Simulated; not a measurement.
The system is GdO.

```
Gd O
1.0
     2.80181    0.00000    0.00000
     0.00000    2.80181    0.00000
     0.00000    0.00000    2.80181
Gd O
1 1
Cartesian
  0.0000 0.0000 0.0000
  1.4009 1.4009 1.4009
```

The cell comes from a database or a generator and needn't be the stable form of this composition.

Base run:

| Quantity | Value |
| --- | --- |
| Program | unnamed code |
| Functional | PBEsol |
| Potentials or basis | built-in PAW |
| Cutoff | 420 eV (not typed: the program's choice for these potentials) |
| k mesh | 7 × 7 × 7 |
| Occupations | gaussian, width 0.05 eV |
| Spin | collinear spin, ferromagnetic start |
| Starting moments | [7.0, 0.0] μB |
| Hubbard terms | Gd f U = 8 eV |

Its results: band gap on the k mesh none (metal or under the smearing width); pressure 42.6 GPa; net moment 7.22 μB per cell; site moments Gd +6.99; O -0.02 μB.

**Question.** The run is repeated on the same cell with these changes: hubbard terms from Gd f U = 8 eV to Gd f U = 5 eV. What comes out?

**Answer.** Band gap on the k mesh none (metal or under the smearing width); pressure 41.0 GPa; net moment 7.22 μB per cell; site moments Gd +6.97; O -0.01 μB.

Caveats: the magnetic or orbital state may not be the lowest; the pressure on the cell as given is tens of GPa; spin-orbit coupling is left out, which moves the levels of the heavy elements; a cell with one magnetic atom can't hold antiferromagnetic order, which such compounds often take; the PAW data sets come from PBE, with cores solved anew for the run's functional, which leaves a small shift of forces and pressure.

Run times: of two timed runs behind this (PBEsol+U single point; inputs of 2 atoms), the shorter took 2.5 s of wall time and the longer 2.8 s, on 2 threads of Intel Xeon Platinum 8375C (Ice Lake). Launch command: `dft run input.yaml --threads 2 --pin off --max-ram 5632MiB --backend cpu --events-out ev --progress --plain --runs-dir out`. The hosts were shared, and the program was a development build.
